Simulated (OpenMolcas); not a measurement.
# A workflow on BHICl (SMILES ClBI), part 2 of 2

OpenMolcas 26.06. Earlier steps stand in the parts before.

## (3) The vertical excitations at CASSCF(4,3)/ANO-R2 (sfX2C, RICD fitting, 2 states averaged) (run 2)

The input, mol.xyz:

```xyz
4

Cl    -1.608760    -0.521810     0.105850
B     -0.078170     0.143390    -0.107360
I      1.631210    -0.733780     0.751350
H      0.055730     1.112200    -0.749840
```

The input, step2.inp:

```
* BClHI CASSCF
&gateway
coord=mol.xyz
basis=ANO-R0
group=NoSym
&seward
&rasscf
fileorb=$CurrDir/step1.ScfOrb
alter=1
1 35 38
spin=1
nactel=4 0 0
inactive=36
ras2=3
ciroot=2 2 1
orblisting=Nothing
>>> COPY $Project.RunFile RUNFIL1
>>> COPY $Project.RasOrb INPORB
&gateway
coord=mol.xyz
basis=ANO-R2
group=NoSym
ricd
&seward
>>> COPY $Project.RunFile RUNFIL2
&expbas
&rasscf
fileorb=$Project.ExpOrb
spin=1
nactel=4 0 0
inactive=36
ras2=3
ciroot=2 2 1
orblisting=Nothing
```

Run with:

```sh
export MOLCAS_MEM=1860
pymolcas step2.inp > step2.log
```

What it wrote:

```text
--- Start Module: gateway ---

                                              &GATEWAY

                       available to each process: 1.9 GB of memory, 1 thread

++    Symmetry information:
      ---------------------

                    Character Table for C1

                             E
                    a        1  x, y, xy, Rz, z, xz, Ry, yz, Rx, I
--

++    Basis set information:
      ----------------------

      Basis set label: CL.ANO-R...3S2P.

      Electronic valence basis set:
      ------------------
      Associated Effective Charge  17.000000 au
      Associated Actual Charge     17.000000 au
      Nuclear Model: Finite nucleus - Gaussian distribution
        Gaussian exponent, Xi/bohr**(-2):  3.84638E+08

      Shell  nPrim  nBasis  Cartesian Spherical Contaminant
         s      17       3        X
         p      11       2        X

      Basis set label: B.ANO-R...2S1P.

      Electronic valence basis set:
      ------------------
      Associated Effective Charge   5.000000 au
      Associated Actual Charge      5.000000 au
      Nuclear Model: Finite nucleus - Gaussian distribution
        Gaussian exponent, Xi/bohr**(-2):  7.11787E+08

      Shell  nPrim  nBasis  Cartesian Spherical Contaminant
         s      12       2        X
         p       7       1        X

      Basis set label: I.ANO-R...5S4P2D.

      Electronic valence basis set:
      ------------------
      Associated Effective Charge  53.000000 au
      Associated Actual Charge     53.000000 au
      Nuclear Model: Finite nucleus - Gaussian distribution
        Gaussian exponent, Xi/bohr**(-2):  1.84442E+08

      Shell  nPrim  nBasis  Cartesian Spherical Contaminant
         s      23       5        X
         p      18       4        X
         d      12       2                 X

      Basis set label: H.ANO-R...1S.

      Electronic valence basis set:
      ------------------
      Associated Effective Charge   1.000000 au
      Associated Actual Charge      1.000000 au
      Nuclear Model: Finite nucleus - Gaussian distribution
        Gaussian exponent, Xi/bohr**(-2):  2.12482E+09

      Shell  nPrim  nBasis  Cartesian Spherical Contaminant
         s       7       1        X
--

++    Molecular structure info:
      -------------------------

                    ************************************************
                    **** Cartesian Coordinates / bohr, angstrom ****
                    ************************************************

     Center  Label                x              y              z                     x              y              z
        1      CL1             -3.040116      -0.986078       0.200028             -1.608760      -0.521810       0.105850
        2      B2              -0.147720       0.270968      -0.202881             -0.078170       0.143390      -0.107360
        3      I3               3.082540      -1.386643       1.419846              1.631210      -0.733780       0.751350
        4      H4               0.105314       2.101753      -1.416992              0.055730       1.112200      -0.749840

                    ***************************************
                    *    InterNuclear Distances / bohr    *
                    ***************************************

               1 CL1           2 B2            3 I3            4 H4
    1 CL1      0.000000
    2 B2       3.179379        0.000000
    3 I3       6.255823        3.976870        0.000000
    4 H4       4.695017        2.211305        5.392628        0.000000

                    *******************************************
                    *    InterNuclear Distances / angstrom    *
                    *******************************************

               1 CL1           2 B2            3 I3            4 H4
    1 CL1      0.000000
    2 B2       1.682455        0.000000
    3 I3       3.310439        2.104469        0.000000
    4 H4       2.484496        1.170172        2.853656        0.000000
--

            Nuclear Potential Energy            253.10610150 au

--- Stop Module: gateway /rc=_RC_ALL_IS_WELL_ ---

--- Start Module: seward ---

                                              &SEWARD

                       available to each process: 1.9 GB of memory, 1 thread

               SEWARD will generate:
                  Multipole Moment integrals up to order  2
                  Kinetic Energy integrals
                  Nuclear Attraction integrals (finite nuclei - Gaussian type)
                  One-Electron Hamiltonian integrals
                  Velocity integrals
                  Relativistic X2C integrals
                  Orbital angular momentum around (  1.6295  -1.1809   1.0554 )
                  Velocity quadrupole around (  1.6295  -1.1809   1.0554 )
                  Atomic mean-field integrals
                  Two-Electron Repulsion integrals

                   Integrals are discarded if absolute value <: 1.00E-14
                   Integral cutoff threshold is set to       <: 1.00E-16

            Nuclear Potential Energy            253.10610150 au

      Basis set specifications :
      Symmetry species         a
      Basis functions           42

--- Stop Module: seward /rc=_RC_ALL_IS_WELL_ ---
--- Module seward spent 2 seconds ---

--- Start Module: rasscf ---

                                              &RASSCF

                       available to each process: 1.9 GB of memory, 1 thread

      Header of the ONEINT file:
      --------------------------

      OrdInt status: non-squared

[... 9 lines left out ...]
      Nuclear repulsion energy =  253.10610150
[... 40 lines left out ...]
      weights                                0.500 0.500
[... 30 lines left out ...]
                                         RASSCF iterations: Energy and convergence statistics
[... 10 lines left out ...]
      Convergence after 53 iterations
[... 7 lines left out ...]
      Note: transformation to natural orbitals
[... 2 lines left out ...]
      printout of CI-coefficients larger than  0.05 for root  1
      energy=   -7598.778384
      conf/sym  111     Coeff  Weight
[... 4 lines left out ...]
      printout of CI-coefficients larger than  0.05 for root  2
      energy=   -7598.604165
      conf/sym  111     Coeff  Weight
[... 3 lines left out ...]
      Natural orbitals and occupation numbers for root  1
[... 2 lines left out ...]
      Natural orbitals and occupation numbers for root  2
[... 3 lines left out ...]
      *                                                    Final results                                                     *
[... 2 lines left out ...]
++    Final optimization conditions:
[... 3 lines left out ...]
      RASSCF energy for state  2                  -7598.60416503
[... 9 lines left out ...]
      Final state energy(ies):
[... 2 lines left out ...]
::    RASSCF root number  1 Total energy:  -7598.77838355
::    RASSCF root number  2 Total energy:  -7598.60416503
      Von Neumann Entropy (Root   1) =  0.07753
[... 28 lines left out ...]
      Dipole Moment (debye):
[... 72 lines left out ...]
      Von Neumann Entropy (Root   2) =  1.00000
[... 28 lines left out ...]
      Dipole Moment (debye):
[... 72 lines left out ...]
      Natural orbitals for root   1 are written to the RASORB.1 file
      Natural orbitals for root   2 are written to the RASORB.2 file
      Spin density orbitals for root   1 are written to the SPDORB.1 file
      Spin density orbitals for root   2 are written to the SPDORB.2 file
[... 200 lines left out ...]
      Nuclear repulsion energy =  253.10610150
[... 40 lines left out ...]
      weights                                0.500 0.500
[... 27 lines left out ...]
                                         RASSCF iterations: Energy and convergence statistics
[... 10 lines left out ...]
      No convergence after200 iterations
[... 7 lines left out ...]
      Note: transformation to natural orbitals
[... 2 lines left out ...]
      printout of CI-coefficients larger than  0.05 for root  1
      energy=   -7599.023830
      conf/sym  111     Coeff  Weight
[... 4 lines left out ...]
      printout of CI-coefficients larger than  0.05 for root  2
      energy=   -7598.812236
      conf/sym  111     Coeff  Weight
[... 3 lines left out ...]
      Natural orbitals and occupation numbers for root  1
[... 2 lines left out ...]
      Natural orbitals and occupation numbers for root  2
[... 3 lines left out ...]
      *                                                    Final results                                                     *
[... 2 lines left out ...]
++    Final optimization conditions:
[... 3 lines left out ...]
      RASSCF energy for state  2                  -7598.81223595
[... 9 lines left out ...]
      Final state energy(ies):
[... 2 lines left out ...]
::    RASSCF root number  1 Total energy:  -7599.02383014
::    RASSCF root number  2 Total energy:  -7598.81223595
      Von Neumann Entropy (Root   1) =  0.03676
[... 28 lines left out ...]
      Dipole Moment (debye):
[... 20 lines left out ...]
      LoProp Charges per center

                   CL1      B2       I3       H4
      Nuclear     17.0000   5.0000  53.0000   1.0000
      Electronic -16.9725  -5.1580 -53.0242  -0.8453

      Total        0.0275  -0.1580  -0.0242   0.1547
--

      Natural Bond Order analysis for root number:  1

++    Natural Bond Order analysis
      ---------------------------
      Based on LoProp computed density
      -------------------------------------------------------------------------------------
      Atom A       Atom B       Bond Order
        B2           H4             0.802
      -------------------------------------------------------------------------------------
      NBO located      1.604 electrons involved in    1 bonds.
      NBO located      0.926 non-bonded electrons on atom CL1
      NBO located      1.000 non-bonded electrons on atom CL1
      NBO located      1.000 non-bonded electrons on atom CL1
      NBO located      1.000 non-bonded electrons on atom CL1
      NBO located      1.000 non-bonded electrons on atom CL1
      NBO located      1.000 non-bonded electrons on atom CL1
      NBO located      0.996 non-bonded electrons on atom B2
      NBO located      0.976 non-bonded electrons on atom I3
      NBO located      0.999 non-bonded electrons on atom I3
      NBO located      1.002 non-bonded electrons on atom I3
      NBO located      1.000 non-bonded electrons on atom I3
      NBO located      1.000 non-bonded electrons on atom I3
      NBO located      1.000 non-bonded electrons on atom I3
      NBO located      1.000 non-bonded electrons on atom I3
      NBO located      1.000 non-bonded electrons on atom I3
      NBO located      1.000 non-bonded electrons on atom I3
      NBO located      1.000 non-bonded electrons on atom I3
      NBO located      1.000 non-bonded electrons on atom I3
      NBO located      1.000 non-bonded electrons on atom I3
      NBO located      1.000 non-bonded electrons on atom I3
      NBO located      1.000 non-bonded electrons on atom I3
      NBO located      1.000 non-bonded electrons on atom I3
      NBO located      1.000 non-bonded electrons on atom I3
      NBO located      1.000 non-bonded electrons on atom I3
      NBO located      1.000 non-bonded electrons on atom I3
      NBO located      1.000 non-bonded electrons on atom I3
      NBO located      1.000 non-bonded electrons on atom I3
      NBO located      1.000 non-bonded electrons on atom I3
      NBO located      1.000 non-bonded electrons on atom I3
      NBO located      1.000 non-bonded electrons on atom I3
      NBO located      1.000 non-bonded electrons on atom I3
      The remaining    6.656 electrons are to be considered as diffuse
--

--

      Von Neumann Entropy (Root   2) =  1.00000

      Mulliken population analysis for root number:  2
      -----------------------------------------------

++    Molecular charges:
      ------------------

      Mulliken charges per centre
      ---------------------------

                CL1     B2      I3      H4
      Total   17.0107  5.6340 52.5949  0.7603

      N-E     -0.0107 -0.6340  0.4051  0.2397

      Total electronic charge=   76.000000

      Total            charge=   -0.000000
--

      Expectation values of various properties for root number:  2
      -----------------------------------------------------------

++    Molecular properties:
      ---------------------

      Charge (e):
                      =   -0.0000
      Dipole Moment (debye):
      Origin of the operator (angstrom)=    0.8623   -0.6249    0.5585
                   X=  3.1012E+00               Y= -1.3515E+00               Z=  1.3710E+00           Total=  3.6502E+00
      Quadrupole Moment (debye*angstrom):
      Origin of the operator (angstrom)=    0.8623   -0.6249    0.5585
                  XX= -4.5127E+01              XY=  1.7801E+00              XZ= -4.8031E-01              YY= -4.8484E+01
                  YZ= -3.3600E-01              ZZ= -4.9168E+01
      In traceless form (debye*angstrom)
                  XX=  3.6992E+00              XY=  2.6701E+00              XZ= -7.2046E-01              YY= -1.3370E+00
                  YZ= -5.0400E-01              ZZ= -2.3622E+00
--

      LoProp population analysis for root number:  2
      -----------------------------------------------

++    LoProp analysis:
      ----------------

++    Static properties:
      ------------------

      LoProp Charges per center

                   CL1      B2       I3       H4
      Nuclear     17.0000   5.0000  53.0000   1.0000
      Electronic -16.8993  -5.7755 -52.5015  -0.8237

      Total        0.1007  -0.7755   0.4985   0.1763
--

      Natural Bond Order analysis for root number:  2

++    Natural Bond Order analysis
      ---------------------------
      Based on LoProp computed density
      -------------------------------------------------------------------------------------
      Atom A       Atom B       Bond Order
      -------------------------------------------------------------------------------------
      NBO located      1.000 non-bonded electrons on atom CL1
      NBO located      1.000 non-bonded electrons on atom CL1
      NBO located      1.000 non-bonded electrons on atom CL1
      NBO located      1.000 non-bonded electrons on atom CL1
      NBO located      1.000 non-bonded electrons on atom CL1
      NBO located      1.000 non-bonded electrons on atom B2
      NBO located      0.902 non-bonded electrons on atom B2
      NBO located      0.999 non-bonded electrons on atom I3
      NBO located      0.999 non-bonded electrons on atom I3
      NBO located      1.000 non-bonded electrons on atom I3
      NBO located      1.000 non-bonded electrons on atom I3
      NBO located      1.000 non-bonded electrons on atom I3
      NBO located      1.000 non-bonded electrons on atom I3
      NBO located      1.000 non-bonded electrons on atom I3
      NBO located      1.000 non-bonded electrons on atom I3
      NBO located      1.000 non-bonded electrons on atom I3
      NBO located      1.000 non-bonded electrons on atom I3
      NBO located      1.000 non-bonded electrons on atom I3
      NBO located      1.000 non-bonded electrons on atom I3
      NBO located      1.000 non-bonded electrons on atom I3
      NBO located      1.000 non-bonded electrons on atom I3
      NBO located      1.000 non-bonded electrons on atom I3
      NBO located      1.000 non-bonded electrons on atom I3
      NBO located      1.000 non-bonded electrons on atom I3
      NBO located      1.000 non-bonded electrons on atom I3
      NBO located      1.000 non-bonded electrons on atom I3
      NBO located      1.000 non-bonded electrons on atom I3
      NBO located      1.000 non-bonded electrons on atom I3
      NBO located      1.000 non-bonded electrons on atom I3
      NBO located      1.000 non-bonded electrons on atom I3
      The remaining    8.943 electrons are to be considered as diffuse
--

--

      Average orbitals are written to the RASORB file
      Natural orbitals for root   1 are written to the RASORB.1 file
      Natural orbitals for root   2 are written to the RASORB.2 file
      Spin density orbitals for root   1 are written to the SPDORB.1 file
      Spin density orbitals for root   2 are written to the SPDORB.2 file

--- Stop Module: rasscf /rc=_RC_NOT_CONVERGED_ ---
           step2.SpdOrb.1 step2.SpdOrb.2 xmldump
--- Module rasscf spent 4 minutes 8 seconds ---

.#######################.
.# Convergence problem #.
.#######################.

    Timing: Wall=274.14 User=267.72 System=6.33
```

Run time: 4.6 min. Hardware: 1 thread of Arm Neoverse V2, shared host; peak memory 0.41 GiB.

No converged result was reached.

## (4) Results

This closing draws on all 2 parts.

```
                       quantity                      value
 run 1, HF/ANO-R0: total energy             -7598.77666 Eh
run 1, HF/ANO-R0: dipole moment                     0.40 D
  run 1, HF/ANO-R0: HOMO energy                  -10.11 eV
  run 1, HF/ANO-R0: LUMO energy                    1.42 eV
run 1, HF/ANO-R0: HOMO–LUMO gap                   11.53 eV
      run 2, CASSCF(4,3)/ANO-R2  no result (not converged)
```

What this shows: 1 of the 2 runs did not end normally.
